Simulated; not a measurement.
# Li₂S: a line through a two-coordinate scan

Program: an electronic-structure code. Level of theory: DFT r2SCAN, scalar-relativistic, plane waves, PAW. These are calculated values, not measurements.

## 1. Starting point

Symmetry: Fm-3m, No. 225, cubic system. Conventional cell: a = 5.691 Å, b = 5.691 Å, c = 5.691 Å, α = 90.00°, β = 90.00°, γ = 90.00°. Li (site symmetry -43m) has 4 S at 2.46 Å as nearest neighbours. S (site symmetry m-3m) has 8 Li at 2.46 Å as nearest neighbours.

Structure file:

```
Li S
1.0
     0.00000    2.84528    2.84528
     2.84528    0.00000    2.84528
     2.84528    2.84528    0.00000
Li S
2 1
Direct
  0.25000 0.25000 0.25000
  0.75000 0.75000 0.75000
  0.00000 0.00000 0.00000
```

It is the result of an earlier relaxation at this level (volume 15.36 Å³/atom; gap on the mesh: 3.87 eV).

## 2. What is varied

The energy is mapped over two normal modes frozen in (zone-centre modes of the cell shown).

First coordinate, amplitude of mode 4 (332 cm⁻¹), largest displacement: 11 values from −0.193 Å. Second coordinate, amplitude of mode 5 (332 cm⁻¹), largest displacement: 11 values from −0.193 Å.

Nothing else is relaxed (the cell and all other modes fixed). Energies count from the relaxed high-symmetry cell. Points are written as (first, second).

The modes come from a phonon run on the reference cell, made beforehand.

Displacement patterns for an amplitude of 1 (Å):

```csv
atom,x1,y1,z1,x2,y2,z2
Li1,1.000,0.000,0.000,0.000,1.000,0.000
Li2,1.000,0.000,0.000,0.000,1.000,0.000
S3,-0.433,0.000,0.000,0.000,-0.433,0.000
```

## 3. Grid point (−0.193 Å, −0.193 Å)

input.yaml reads:

```yaml
crystal:
  lattice:
    - [0.0, 2.8452833938, 2.8452833938]
    - [2.8452833938, 0.0, 2.8452833938]
    - [2.8452833938, 2.8452833938, 0.0]
  atoms:
    - { symbol: Li, position: [0.25, 0.25, 0.182168444] }
    - { symbol: Li, position: [0.75, 0.75, 0.682168444] }
    - { symbol: S, position: [0.0, 0.0, 0.0293668745] }
basis:
  ecutwfc: 520.0
kpoints:
  mp_grid: { grid: [8, 8, 8] }
hamiltonian:
  xc: r2scan
scf:
  occupations: { method: gaussian, width: 0.05 }
output:
  forces: true
  stress: true
  eigenvalues: true
```

Command:

```
> dft run input.yaml --threads 1 --pin off --max-ram 2048MiB --backend cpu --events-out ev --progress --plain --runs-dir out
```

What time and memory should one allow on 1 thread of Arm Neoverse V1, shared host?

About 12 s, with a peak of 0.47 GiB.
